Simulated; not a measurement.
# C2H6NSi: the cost of one run

Method: RKS B3LYP/6-31G*.

### Step 1. Starting point

Bond lengths: C1–Si2 1.698 Å, Si2–C3 1.933 Å, C3–N4 1.491 Å, C1–H5 1.075 Å, C3–H6 1.091 Å, C3–H7 1.091 Å, N4–H8 1.029 Å, N4–H9 1.029 Å, N4–H10 1.029 Å. Angles: C1–Si2–C3 118.3°, Si2–C1–H5 130.4°, Si2–C3–N4 105.2°, Si2–C3–H6 113.1°, Si2–C3–H7 112.7°, N4–C3–H6 108.9°, N4–C3–H7 108.9°, H6–C3–H7 107.9°, C3–N4–H8 112.7°, C3–N4–H9 109.3°, C3–N4–H10 109.5°, H8–N4–H9 109.7°, H8–N4–H10 109.5°, H9–N4–H10 105.8°.

Structure file:

```xyz
10

C    -0.8274    1.8341   -0.9661
Si    0.6230    0.9699   -1.1455
C     0.8976   -0.5979   -0.0479
N    -0.3421   -0.7239    0.7700
H    -1.1767    2.7198   -1.4649
H     1.0314   -1.5100   -0.6310
H     1.7535   -0.4991    0.6211
H    -0.3101   -1.5209    1.4209
H    -0.4934    0.1479    1.2956
H    -1.1560   -0.8198    0.1479
```

### Step 2. End point A

The input, input.yaml:

```yaml
crystal:
  periodic: [false, false, false]
  atoms:
    - { symbol: C, position_ang: [-0.82735, 1.83407, -0.96609] }
    - { symbol: Si, position_ang: [0.62301, 0.96991, -1.14548] }
    - { symbol: C, position_ang: [0.89765, -0.59793, -0.04794] }
    - { symbol: "N", position_ang: [-0.34205, -0.7239, 0.76998] }
    - { symbol: H, position_ang: [-1.17669, 2.71979, -1.46494] }
    - { symbol: H, position_ang: [1.03137, -1.50996, -0.631] }
    - { symbol: H, position_ang: [1.75348, -0.49914, 0.62113] }
    - { symbol: H, position_ang: [-0.31011, -1.52088, 1.42086] }
    - { symbol: H, position_ang: [-0.49335, 0.1479, 1.29564] }
    - { symbol: H, position_ang: [-1.15596, -0.81985, 0.14786] }
total_charge: 1
basis:
  gaussian: { orbitals: "6-31G*" }
hamiltonian:
  xc: b3lyp
relax:
  f_tol: 0.015
  max_steps: 40
```

Command:

```sh
$ dft run input.yaml --threads 1 --pin off --max-ram 2048MiB --backend cpu --events-out ev --progress --plain --runs-dir out
```

Q: Estimate wall time and peak memory on 1 thread of Arm Neoverse V1, shared host.

About 30 s, with a peak of 0.15 GiB.
